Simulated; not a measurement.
# Si4NiPt3: what a guessed cell relaxes into, part 3 of 3

The task: take a trial cell of Si4NiPt3 to zero force and stress.

DFT PBE, scalar-relativistic, plane waves, PAW. Earlier steps stand in the parts before.

**5. Relaxation on the finer mesh**

The end of the coarse run is made exact in the group found at a tolerance of 0.06 Å and reduced to its primitive cell.

Contents of input.yaml:

```yaml
crystal:
  lattice:
    - [3.5002460472, 2.0208679976, 2.7215330198]
    - [-3.5002460472, 2.0208679976, 2.7215330198]
    - [0.0, -4.0417359952, 2.7215330198]
  atoms:
    - { symbol: Si, position: [0.3483215715, 0.6911652538, 0.8128332429] }
    - { symbol: Si, position: [0.6911652538, 0.8128332429, 0.3483215715] }
    - { symbol: Si, position: [0.1599215731, 0.1599215731, 0.1599215731] }
    - { symbol: Si, position: [0.8128332429, 0.3483215715, 0.6911652538] }
    - { symbol: Ni, position: [0.8207596894, 0.8207596894, 0.8207596894] }
    - { symbol: Pt, position: [0.682041106, 0.2914831827, 0.1934743804] }
    - { symbol: Pt, position: [0.2914831827, 0.1934743804, 0.682041106] }
    - { symbol: Pt, position: [0.1934743804, 0.682041106, 0.2914831827] }
basis:
  ecutwfc: 420
kpoints:
  mp_grid: { grid: [12, 12, 12] }
hamiltonian:
  xc: pbe
scf:
  occupations: { method: gaussian, width: 0.1 }
output:
  forces: true
  stress: true
  eigenvalues: true
relax:
  adjacent_minimum: "off"
  f_tol: 0.01
  max_steps: 80
  cell: { stress_tol: 0.05 }
```

Run with:

```sh
$ dft run input.yaml --threads 4 --pin off --max-ram 8192MiB --backend cpu --events-out ev --progress --plain --runs-dir out
```

The program printed:

```text
Warning: RAYON_NUM_THREADS=4 ignored (pool sized by the plan → 4); use --threads N
Engine: dft, x86_64-unknown-linux-gnu
Pseudopotentials: kind: paw
Pseudopotential: Si, paw, valence charge 4, recommended cutoff 420 eV (normal), Si.paw
Pseudopotential: Ni, paw, valence charge 18, recommended cutoff 420 eV (normal), Ni.paw
Pseudopotential: Pt, paw, valence charge 18, recommended cutoff 420 eV (normal), Pt.paw
Functional definition: PBE
  parameter kappa = 0.804
  parameter beta = 0.06672455060314922
  exchange = pbe_x(kappa = kappa, mu = beta*pi^2/3)
  correlation = pbe_c(beta = beta)
Crystal: 8 atoms, lattice volume = 115.505 Å³
Basis set: ecut = 420 eV, 2253 PW (Γ), exchange–correlation on 72×72×72 points (8 copies of the dense FFT grid, shifted against one another)
Bands: 53, of which v1, the nominal top of the filled ones, is band 44 counted from 1 (43 counted from 0)
Symmetry: 3 space group operations
Space group: R3 (ITA 146), of the structure as read, at distance tolerance 4.9e-5 Å
k-points: 294 of 1728 (time reversal used)
Non-local potential: Si, projectors of the file, l = 0: 2, l = 1: 2, l = 2: 2
Non-local potential: Ni, projectors of the file, l = 0: 3, l = 1: 2, l = 2: 3, l = 3: 1
Non-local potential: Pt, projectors of the file, l = 0: 3, l = 1: 2, l = 2: 2, l = 3: 1
PAW form: soft (Blöchl's): semilocal exchange-correlation on the pseudo side does not see the compensation charge
PAW one-centre angular grid: Si, 110 points (default); XC on 64 Gauss nodes
PAW one-centre angular grid: Ni, 590 points (default); XC on 64 Gauss nodes
PAW one-centre angular grid: Pt, 590 points (default); XC on 64 Gauss nodes
Initial density: superposition of atomic densities (neutral atoms: chi_scale 0, normalization atom), corrected by the library's trained network
Initial wavefunctions: pseudopotential atomic-orbital guess
Functional: x = pbe(κ = 0.804, μ = 0.2195149727645171), c = pbe(β = 0.06672455060314922)
SCF iter   1: F=—  HF=-45955.130810 eV  |F-HF|=—  |Δ(HF+E_count)|=         —  Δρ=8.52e-3  dr2=7.30e-2  ethr=1.77e-3  ⟨swp⟩=6.8  Hψ=59594  notcnv=0
preconditioner: auto → Kerker (q_TF=auto, 2.607 Å⁻¹)  [metal: Δε(μ)=0.002 eV  Ē_g=7.359 eV  σ=0.100 eV  W_gap=0.01  n_scr=32 (ndim 8)  ℏωp=25.9 eV  f_vac=0.000  D(μ)=2.45/eV (n_scr^D=18)]
SCF iter   2: F=—  HF=-45955.127655 eV  |F-HF|=—  |Δ(HF+E_count)|=   3.16e-3  Δρ=3.24e-3  dr2=1.22e-2  ethr=8.30e-5  ⟨swp⟩=1.0  Hψ=17934  notcnv=0
SCF iter   3: F=—  HF=-45955.126449 eV  |F-HF|=—  |Δ(HF+E_count)|=   1.21e-3  Δρ=1.37e-3  dr2=2.65e-3  ethr=1.39e-5  ⟨swp⟩=2.1  Hψ=25953  notcnv=0
SCF iter   4: F=—  HF=-45955.126176 eV  |F-HF|=—  |Δ(HF+E_count)|=   2.73e-4  Δρ=2.42e-4  dr2=8.66e-5  ethr=3.01e-6  ⟨swp⟩=1.9  Hψ=15571  notcnv=0
SCF iter   5: F=—  HF=-45955.126178 eV  |F-HF|=—  |Δ(HF+E_count)|=   2.52e-6  Δρ=6.01e-5  dr2=4.94e-6  ethr=9.84e-8  ⟨swp⟩=2.4  Hψ=23562  notcnv=0
SCF iter   6: F=—  HF=-45955.126178 eV  |F-HF|=—  |Δ(HF+E_count)|=   4.75e-7  Δρ=3.17e-5  dr2=1.25e-6  ethr=5.61e-9  ⟨swp⟩=2.1  Hψ=25480  notcnv=0
SCF iter   7: F=-45955.126178 eV  HF=-45955.126178 eV  |F-HF|=7.41e-8  |Δ(HF+E_count)|=   9.93e-8  Δρ=7.42e-6  dr2=6.43e-8  ethr=1.14e-10  ⟨swp⟩=7.7  Hψ=66707  notcnv=0
SCF 1 converged in 7 iterations: F = -45955.126178 eV  dr2 = 6.43e-8
relax step   1: F+E_penalty+E_count = -45955.12617776 eV  Δ(F+E_penalty+E_count) = +0.000e0 eV  max|allowed force component| = 2.742e-2 eV/Å  Δτ_max = 0.0000 Å  P = -0.067 GPa  Ω = 115.505 Å³  (7 SCF iters, dr2 threshold 1.00e-7 eV, accepted)
Initial density: handed on by an earlier stage of this run
Initial wavefunctions: those handed on with the density
iter 1 solved again at ethr=3.32e-7 eV; its pass at ethr=3.10e-3 eV (dr2=2.92e-4 eV) is discarded
SCF iter   1: F=—  HF=-45955.126502 eV  |F-HF|=—  |Δ(HF+E_count)|=         —  Δρ=5.78e-4  dr2=2.86e-4  ethr=3.32e-7  ⟨swp⟩=2.0  Hψ=55028  notcnv=0
preconditioner: auto → Kerker (q_TF=auto, 2.607 Å⁻¹)  [metal: Δε(μ)=0.003 eV  Ē_g=7.359 eV  σ=0.100 eV  W_gap=0.01  n_scr=32 (ndim 8)  ℏωp=25.9 eV  f_vac=0.000  D(μ)=2.46/eV (n_scr^D=18)]
SCF iter   2: F=—  HF=-45955.126475 eV  |F-HF|=—  |Δ(HF+E_count)|=   2.66e-5  Δρ=2.85e-4  dr2=7.52e-5  ethr=3.26e-7  ⟨swp⟩=1.0  Hψ=15582  notcnv=0
SCF iter   3: F=—  HF=-45955.126491 eV  |F-HF|=—  |Δ(HF+E_count)|=   1.61e-5  Δρ=6.11e-5  dr2=4.89e-6  ethr=8.54e-8  ⟨swp⟩=2.8  Hψ=28562  notcnv=0
SCF iter   4: F=—  HF=-45955.126478 eV  |F-HF|=—  |Δ(HF+E_count)|=   1.32e-5  Δρ=1.75e-5  dr2=2.43e-7  ethr=5.56e-9  ⟨swp⟩=2.0  Hψ=16491  notcnv=0
iter 5 did not close the SCF: its close was put off for the readings that it lacked (scf_convergence_deferred on its scf_iter line)
SCF iter   5: F=-45955.126478 eV  HF=-45955.126478 eV  |F-HF|=1.23e-8  |Δ(HF+E_count)|=   5.14e-8  Δρ=3.33e-6  dr2=1.99e-8  ethr=2.76e-10  ⟨swp⟩=2.8  Hψ=28236  notcnv=0
SCF iter   6: F=-45955.126478 eV  HF=-45955.126478 eV  |F-HF|=3.89e-9  |Δ(HF+E_count)|=   1.48e-9  Δρ=1.78e-6  dr2=5.00e-9  ethr=2.26e-11  ⟨swp⟩=2.0  Hψ=46752  notcnv=0
SCF 2 converged in 6 iterations: F = -45955.126478 eV  dr2 = 5.00e-9
relax step   2: F+E_penalty+E_count = -45955.12647794 eV  Δ(F+E_penalty+E_count) = -3.002e-4 eV  max|allowed force component| = 1.297e-2 eV/Å  Δτ_max = 0.0030 Å  P = -0.007 GPa  Ω = 115.505 Å³  energy of the carried Pulay correction = +1.220e-7 eV  (6 SCF iters, dr2 threshold 4.70e-8 eV, accepted)
Crystal: 8 atoms, lattice volume = 115.607 Å³
iter 1 solved again at ethr=2.27e-6 eV; its pass at ethr=3.10e-3 eV (dr2=2.00e-3 eV) is discarded
SCF iter   1: F=—  HF=-45955.126924 eV  |F-HF|=—  |Δ(HF+E_count)|=         —  Δρ=1.33e-3  dr2=1.93e-3  ethr=2.27e-6  ⟨swp⟩=2.0  Hψ=65399  notcnv=0
preconditioner: auto → Kerker (q_TF=auto, 2.607 Å⁻¹)  [metal: Δε(μ)=0.002 eV  Ē_g=7.355 eV  σ=0.100 eV  W_gap=0.01  n_scr=32 (ndim 8)  ℏωp=25.8 eV  f_vac=0.000  D(μ)=2.45/eV (n_scr^D=18)]
SCF iter   2: F=—  HF=-45955.126743 eV  |F-HF|=—  |Δ(HF+E_count)|=   1.81e-4  Δρ=6.05e-4  dr2=4.65e-4  ethr=2.20e-6  ⟨swp⟩=1.0  Hψ=15582  notcnv=0
SCF iter   3: F=—  HF=-45955.126669 eV  |F-HF|=—  |Δ(HF+E_count)|=   7.34e-5  Δρ=2.17e-4  dr2=6.78e-5  ethr=5.29e-7  ⟨swp⟩=2.8  Hψ=27809  notcnv=0
SCF iter   4: F=—  HF=-45955.126680 eV  |F-HF|=—  |Δ(HF+E_count)|=   1.06e-5  Δρ=4.42e-5  dr2=2.33e-6  ethr=7.70e-8  ⟨swp⟩=2.0  Hψ=16158  notcnv=0
SCF iter   5: F=—  HF=-45955.126679 eV  |F-HF|=—  |Δ(HF+E_count)|=   8.42e-7  Δρ=7.76e-6  dr2=7.02e-8  ethr=2.65e-9  ⟨swp⟩=2.5  Hψ=23244  notcnv=0
SCF iter   6: F=—  HF=-45955.126679 eV  |F-HF|=—  |Δ(HF+E_count)|=   1.12e-8  Δρ=5.68e-6  dr2=4.76e-8  ethr=1.20e-11  ⟨swp⟩=4.2  Hψ=56674  notcnv=0
SCF iter   7: F=-45955.126679 eV  HF=-45955.126679 eV  |F-HF|=7.01e-9  |Δ(HF+E_count)|=   3.43e-9  Δρ=2.42e-6  dr2=6.45e-9  ethr=1.20e-11  ⟨swp⟩=3.0  Hψ=58247  notcnv=0
SCF 3 converged in 7 iterations: F = -45955.126679 eV  dr2 = 6.45e-9
relax step   3: F+E_penalty+E_count = -45955.12667921 eV  Δ(F+E_penalty+E_count) = -2.013e-4 eV  max|allowed force component| = 1.004e-2 eV/Å  Δτ_max = 0.0070 Å  P = -0.059 GPa  Ω = 115.607 Å³  energy of the carried Pulay correction = -3.187e-5 eV  (7 SCF iters, dr2 threshold 1.05e-8 eV, accepted)
[... 10 lines left out ...]
relax step   4: F+E_penalty+E_count = -45955.12674642 eV  Δ(F+E_penalty+E_count) = -6.720e-5 eV  max|allowed force component| = 5.056e-3 eV/Å  Δτ_max = 0.0040 Å  P = +0.105 GPa  Ω = 115.509 Å³  energy of the carried Pulay correction = -1.075e-6 eV  (6 SCF iters, dr2 threshold 1.32e-8 eV, accepted)
[... 10 lines left out ...]
relax step   5: F+E_penalty+E_count = -45955.12673976 eV  Δ(F+E_penalty+E_count) = +6.660e-6 eV  max|allowed force component| = 1.085e-2 eV/Å  Δτ_max = 0.0033 Å  P = -0.037 GPa  Ω = 115.591 Å³  energy of the carried Pulay correction = -2.701e-5 eV  (6 SCF iters, dr2 threshold 4.18e-8 eV, accepted)
[... 9 lines left out ...]
relax step   6: F+E_penalty+E_count = -45955.12677280 eV  Δ(F+E_penalty+E_count) = -3.305e-5 eV  max|allowed force component| = 3.672e-3 eV/Å  Δτ_max = 0.0020 Å  P = -0.004 GPa  Ω = 115.591 Å³  energy of the carried Pulay correction = -2.699e-5 eV  (6 SCF iters, dr2 threshold 1.24e-8 eV, accepted)
Initial wavefunctions: pseudopotential atomic-orbital guess (no wavefunctions were taken with the density)
iter 1 solved again at ethr=4.84e-7 eV; its pass at ethr=3.10e-3 eV (dr2=4.26e-4 eV) is discarded
SCF iter   1: F=—  HF=-45955.126736 eV  |F-HF|=—  |Δ(HF+E_count)|=         —  Δρ=9.16e-5  dr2=2.13e-7  ethr=4.84e-7  ⟨swp⟩=3.0  Hψ=92486  notcnv=0
eigensolver tolerance schedule: the retry pair's looser diagonalisation over-reported the residual by 2004.29 of it (diagonalisation noise at 0.46 of the residual, at the tolerance the schedule requests for it); recorded, not acted on — ethr = c·dr2/N_el stays at c = 1.0e-1
SCF iter   2: F=—  HF=-45955.126791 eV  |F-HF|=—  |Δ(HF+E_count)|=   5.54e-5  Δρ=4.65e-5  dr2=5.49e-8  ethr=2.41e-10  ⟨swp⟩=2.3  Hψ=28930  notcnv=0
SCF iter   3: F=—  HF=-45955.126799 eV  |F-HF|=—  |Δ(HF+E_count)|=   7.17e-6  Δρ=1.52e-6  dr2=5.21e-10  ethr=6.23e-11  ⟨swp⟩=1.0  Hψ=15582  notcnv=0
SCF iter   4: F=—  HF=-45955.126799 eV  |F-HF|=—  |Δ(HF+E_count)|=   5.28e-9  Δρ=3.50e-7  dr2=8.26e-11  ethr=1.00e-12  ⟨swp⟩=2.4  Hψ=27960  notcnv=0
iter 5 did not close the SCF: its close was put off for the readings that it lacked (scf_convergence_deferred on its scf_iter line)
SCF iter   5: F=-45955.126799 eV  HF=-45955.126799 eV  |F-HF|=2.18e-11  |Δ(HF+E_count)|=  2.18e-11  Δρ=1.25e-7  dr2=1.59e-11  ethr=1.00e-12  ⟨swp⟩=1.0  Hψ=15582  notcnv=0
iter 6 did not close the SCF: its close was put off for the readings that it lacked (scf_convergence_deferred on its scf_iter line)
SCF iter   6: F=-45955.126799 eV  HF=-45955.126799 eV  |F-HF|=1.46e-11  |Δ(HF+E_count)|=    0.00e0  Δρ=2.58e-8  dr2=1.06e-12  ethr=1.00e-12  ⟨swp⟩=1.0  Hψ=15582  notcnv=0
iter 7 did not close the SCF: its close was put off for the readings that it lacked (scf_convergence_deferred on its scf_iter line)
SCF iter   7: F=-45955.126799 eV  HF=-45955.126799 eV  |F-HF|=7.28e-12  |Δ(HF+E_count)|=  7.28e-12  Δρ=1.03e-8  dr2=9.00e-14  ethr=1.00e-12  ⟨swp⟩=1.0  Hψ=15582  notcnv=0
iter 8 did not close the SCF: its close was put off for the readings that it lacked (scf_convergence_deferred on its scf_iter line)
SCF iter   8: F=-45955.126799 eV  HF=-45955.126799 eV  |F-HF|=2.91e-11  |Δ(HF+E_count)|=  1.46e-11  Δρ=3.18e-9  dr2=8.45e-15  ethr=1.00e-12  ⟨swp⟩=1.0  Hψ=15582  notcnv=0
SCF iter   9: F=-45955.126799 eV  HF=-45955.126799 eV  |F-HF|=1.46e-11  |Δ(HF+E_count)|=    0.00e0  Δρ=1.33e-9  dr2=1.70e-15  ethr=1.00e-12  ⟨swp⟩=1.2  Hψ=32443  notcnv=0
SCF 7 converged in 9 iterations: F = -45955.126799 eV  dr2 = 1.70e-15
relax step   7: F+E_penalty+E_count = -45955.12679853 eV  Δ(F+E_penalty+E_count) = -2.572e-5 eV  max|allowed force component| = 3.701e-3 eV/Å  Δτ_max = 0.0000 Å  P = -0.004 GPa  Ω = 115.591 Å³  stress off target by 8.14e-3 GPa  SCF on the basis re-selected at this cell (its energy is not comparable with the rows above)  (9 SCF iters)
basis re-selected at this cell: Δ(F+E_penalty+E_count) = -2.572e-5 eV, ΔP = -0.000 GPa vs the last step (what re-selecting the basis moved, of the pressure what is left beyond the Pulay correction that the steps carried, after the strain that the cell walked since its last selection, with what the two solves' SCF thresholds leave and, on support functions, any second-order correction that the steps lacked; it is no measure of the basis error at this ecutwfc). This SCF's stress stands 8.14e-3 GPa from its target on what of the cell is left free (relax.cell.stress_tol is 5.00e-2 GPa) and its largest allowed force component is 3.70e-3 eV/Å (relax.f_tol is 1.00e-2 eV/Å): within both
SCF converged after 9 iterations
Free energy (F): -45955.126799 eV
Harris-Foulkes:  -45955.126799 eV  (|F-HF|=1.46e-11)
Internal energy: -45955.114647 eV  (E = F + TS)
E sigma→0 (E₀):  -45955.120723 eV
Entropy (-TS):   -0.012151 eV (-1.519 meV/atom)
Fermi energy:    16.739393 eV
--- Per-component energies (eV) ---
  E_band       = -954.494097
  E_kinetic    = 2369.624286
  E_local      = -10776.542305  (includes V_loc(G=0)·N_el)
  E_nonlocal   = 1333.862002
  E_hartree    = 4370.372163
  E_xc         = -1097.506502
  E_vxc        = -1213.840304  (∫ρ·V_xc dr)
  E_paw        = -32045.380265  (= ΣΔE_a)
  E_vpaw       = -1408.343236  (= ΣTr[D̂ρ^β])
  E_aug_tail   = 0.001137  (compensation charges beyond the density's cutoff)
  E_ewald      = -10109.545163
  E_smearing   = -0.012151  (= −TS)
  E_closure    = 0.000000  (closes the sum)
  Σ components = -45955.126799   (vs F -45955.126799, Δ=0.00e0)
--- Forces (eV/Å), atoms counted from 1 ---
  atom   1  Si     0.00040466     0.00123075    -0.00140292
  atom   2  Si     0.00086353    -0.00096582    -0.00140292
  atom   3  Si    -0.00000000    -0.00000000     0.00057090
  atom   4  Si    -0.00126819    -0.00026493    -0.00140292
  atom   5  Ni     0.00000000    -0.00000000     0.00370092
  atom   6  Pt    -0.00087878     0.00148559    -0.00002103
  atom   7  Pt     0.00172595     0.00001825    -0.00002103
  atom   8  Pt    -0.00084717    -0.00150384    -0.00002103
  max |Σ_I F_I| component: 4.52e-8 eV/Å
--- Stress (GPa, compression-positive) ---
       -0.008143      -0.000000       0.000000
        0.000000      -0.008143      -0.000000
        0.000000      -0.000000       0.003995
  P = ⅓ Tr σ = -0.0041 GPa (-0.041 kbar)
--- Band table (eV; the first three rows and the last of 294) ---
  k-point 0: bands = ["-86.9094", "-82.7309", "-82.7282", "-82.7282", "-47.3639", "-47.2980", "-47.2980", "-37.0297", "-37.0068", "-37.0068", "-36.9705", "-36.9705", "-36.9575", "-36.9473", "-36.9473", "-36.9247", "3.5849", "6.9525", "7.6345", "7.6345", "10.3656", "10.5798", "10.5798", "10.8041", "10.8041", "10.9080", "12.1375", "12.1375", "12.3699", "12.5209", "12.5209", "12.9143", "13.2932", "13.2932", "13.3716", "13.5832", "14.0104", "14.0104", "14.4638", "14.4638", "14.9384", "15.0217", "15.0217", "16.8896", "16.8896", "17.3680", "17.8149", "17.8149", "18.1044", "19.1436", "19.1436", "19.3542", "20.7087"]
  k-point 1: bands = ["-86.9094", "-82.7309", "-82.7284", "-82.7281", "-47.3639", "-47.2980", "-47.2980", "-37.0298", "-37.0076", "-37.0057", "-36.9713", "-36.9699", "-36.9579", "-36.9491", "-36.9449", "-36.9249", "3.6319", "6.9282", "7.5457", "7.7372", "10.3489", "10.5100", "10.6115", "10.6520", "10.8288", "11.0261", "12.0168", "12.1285", "12.3809", "12.4711", "12.5722", "12.9502", "13.1531", "13.2842", "13.3752", "13.6423", "13.9035", "14.1558", "14.4475", "14.4816", "14.9159", "14.9455", "15.2560", "16.8048", "16.8824", "17.3311", "17.6672", "17.7534", "18.1081", "19.1216", "19.3815", "19.5787", "20.5449"]
  k-point 2: bands = ["-86.9094", "-82.7308", "-82.7286", "-82.7280", "-47.3639", "-47.2980", "-47.2980", "-37.0300", "-37.0080", "-37.0043", "-36.9727", "-36.9694", "-36.9588", "-36.9503", "-36.9423", "-36.9256", "3.7714", "6.8040", "7.5032", "7.8642", "10.2712", "10.4344", "10.5070", "10.6414", "10.7997", "11.1700", "11.8160", "12.0816", "12.3281", "12.4478", "12.6230", "12.9438", "13.0168", "13.2152", "13.3446", "13.6455", "13.9334", "14.1986", "14.4172", "14.5049", "14.8569", "14.9613", "15.7083", "16.6447", "16.8510", "17.2846", "17.4724", "17.6104", "18.1943", "19.0376", "19.6486", "20.0856", "20.4553"]
  k-point 293: bands = ["-86.9094", "-82.7292", "-82.7292", "-82.7289", "-47.3639", "-47.2981", "-47.2981", "-37.0389", "-36.9981", "-36.9981", "-36.9828", "-36.9718", "-36.9718", "-36.9431", "-36.9295", "-36.9295", "6.9279", "7.2754", "7.5216", "7.5216", "8.7937", "8.7937", "9.0880", "9.7401", "11.0249", "11.0249", "11.3137", "11.3137", "11.3309", "11.4891", "12.5385", "12.5385", "13.1636", "13.1636", "13.1649", "13.6158", "13.6158", "13.9588", "14.0203", "14.0203", "14.4582", "14.8001", "14.9675", "14.9675", "19.6944", "19.9957", "19.9957", "20.3604", "20.8981", "20.8981", "21.7640", "21.7640", "22.6218"]
--- Relaxed structure (6 steps of the walk, 6 accepted, 1 SCFs on fresh bases) ---
  F+E_penalty+E_count = -45955.12679853 eV   max|allowed force component| = 3.701e-3 eV/Å   (the final SCF, on the basis selected at the relaxed cell)
  cell:  # Å, volume = 115.5911 Å³
    - [3.4943480750018945, 2.0174628017445944, 2.7327602168051253]
    - [-3.4943480750018945, 2.0174628017445944, 2.7327602168051253]
    - [-8.929774717417098e-20, -4.034925603489189, 2.7327602168051253]
  atoms:
    - { symbol: Si, position: [0.3467724733941551, 0.690799154457364, 0.8130863081564678] }
    - { symbol: Si, position: [0.6907991544573638, 0.8130863081564677, 0.3467724733941553] }
    - { symbol: Si, position: [0.16138668329383815, 0.16138668329383815, 0.16138668329383815] }
    - { symbol: Si, position: [0.8130863081564678, 0.3467724733941552, 0.6907991544573638] }
    - { symbol: Ni, position: [0.8187646016451076, 0.8187646016451076, 0.8187646016451076] }
    - { symbol: Pt, position: [0.6836006090123229, 0.2923538736809418, 0.1932362961598037] }
    - { symbol: Pt, position: [0.2923538736809419, 0.19323629615980362, 0.683600609012323] }
    - { symbol: Pt, position: [0.1932362961598036, 0.6836006090123229, 0.2923538736809418] }
```

Wall time 11 min (4 threads of AMD EPYC (Zen 3), shared host); peak memory 1.5 GiB.

Step by step:

```csv
step,E - E(step 1) (eV/cell),largest force component (eV/Å),pressure (GPa),volume (Å³)
1,0.0000,0.0274,-0.07,115.51
2,-0.0003,0.0130,-0.01,115.50
3,-0.0005,0.0100,-0.06,115.61
4,-0.0006,0.0051,0.10,115.51
5,-0.0006,0.0108,-0.04,115.59
6,-0.0006,0.0037,0.00,115.59
7,-0.0006,0.0037,0.00,115.59
```

Step 1 is the start. Step 7 repeats the geometry before it on a plane-wave basis chosen anew for that cell, so its energy need not be comparable with the rows above.

Lengths and angles in the start's conventional setting:

|  | before | after | change |
| --- | --- | --- | --- |
| a (Å) | 7.000 | 6.989 | -0.2 % |
| b (Å) | 7.000 | 6.989 | -0.2 % |
| c (Å) | 8.165 | 8.198 | +0.4 % |
| volume (Å³/atom) | 14.44 | 14.45 | +0.1 % |
| shortest distance (Å) | 2.366 | 2.365 | 0.0 % |
| space group (0.01 Å) | R3 | R3 | same |

Forces and stress were held to the start's 3 operations: a distortion of lower symmetry was not tested.

**6. Changing settings: chi_scale 0.1**

Contents of input.yaml:

```yaml
crystal:
  lattice:
    - [3.494348075, 2.0174628017, 2.7327602168]
    - [-3.494348075, 2.0174628017, 2.7327602168]
    - [0.0, -4.0349256035, 2.7327602168]
  atoms:
    - { symbol: Si, position: [0.3467724734, 0.6907991545, 0.8130863082] }
    - { symbol: Si, position: [0.6907991545, 0.8130863082, 0.3467724734] }
    - { symbol: Si, position: [0.1613866833, 0.1613866833, 0.1613866833] }
    - { symbol: Si, position: [0.8130863082, 0.3467724734, 0.6907991545] }
    - { symbol: Ni, position: [0.8187646016, 0.8187646016, 0.8187646016] }
    - { symbol: Pt, position: [0.683600609, 0.2923538737, 0.1932362962] }
    - { symbol: Pt, position: [0.2923538737, 0.1932362962, 0.683600609] }
    - { symbol: Pt, position: [0.1932362962, 0.683600609, 0.2923538737] }
basis:
  ecutwfc: 420
kpoints:
  mp_grid: { grid: [12, 12, 12] }
hamiltonian:
  xc: pbe
scf:
  occupations: { method: gaussian, width: 0.1 }
  initial_density: { chi_scale: 0.1 }
output:
  forces: true
  eigenvalues: true
  stress: true
```

Run with:

```sh
$ dft run input.yaml --threads 4 --pin off --max-ram 8192MiB --backend cpu --events-out ev --progress --plain --runs-dir out
```

The program printed, shortened:

```text
Warning: RAYON_NUM_THREADS=4 ignored (pool sized by the plan → 4); use --threads N
[...]
[... 5 set-up lines as earlier in the session ...]
[...]
Crystal: 8 atoms, lattice volume = 115.591 Å³
[...]
  atom   5  Ni     0.00000000    -0.00000000     0.00371413
  atom   6  Pt    -0.00089407     0.00148381    -0.00002288
  atom   7  Pt     0.00173205     0.00003238    -0.00002288
  atom   8  Pt    -0.00083799    -0.00151619    -0.00002288
[...]
--- Stress (GPa, compression-positive) ---
       -0.008087      -0.000000      -0.000000
        0.000000      -0.008087      -0.000000
       -0.000000      -0.000000       0.004066
  P = ⅓ Tr σ = -0.0040 GPa (-0.040 kbar)
--- Band table (eV; the first three rows and the last of 294) ---
[...]
```

Run time: 1.9 min. Hardware: 4 threads of AMD EPYC (Zen 3), shared host; peak memory 1.4 GiB.

| run | ending | energy change | pressure (GPa) | gap (eV) | force (eV/Å) | cycles | time |
| --- | --- | --- | --- | --- | --- | --- | --- |
| step 5 | converged | 0 | 0.0 | 0.00 | 0.00 | - | 11 min |
| variant | converged | 0.0 meV/atom | 0.0 | 0.00 | 0.00 | 11 | 1.9 min |

Same state: the changed start leaves the energy within 0.5 meV/atom.

**7. Outcome**

The summary covers parts 1 to 3. Changes of volume or cell count from the first structure of part 1.

| quantity | value |
| --- | --- |
| symmetry at the end (tolerance 0.05 Å) | space group R3 (No. 146) |
| conventional cell | a = 6.989 Å, b = 6.989 Å, c = 8.198 Å, α = 90.00°, β = 90.00°, γ = 120.00° |
| volume | 14.45 Å³/atom |
| energy over the elements | -0.39 eV/atom |
| gap on the mesh | none (metal) |

In words: The space group R3 (No. 146) is kept, and the volume per atom shrinks by 3.0 % from the first guess. It lies below the elements, which doesn't yet make it stable: competing phases were not computed in this session. No finished test with a distortion of lower symmetry is shown, so the end may be a saddle point. Spin-orbit coupling is left out for Pt. A spin-polarised run here lost its starting moments, which speaks against magnetism, though one start doesn't rule it out. Other magnetic orders were not searched.
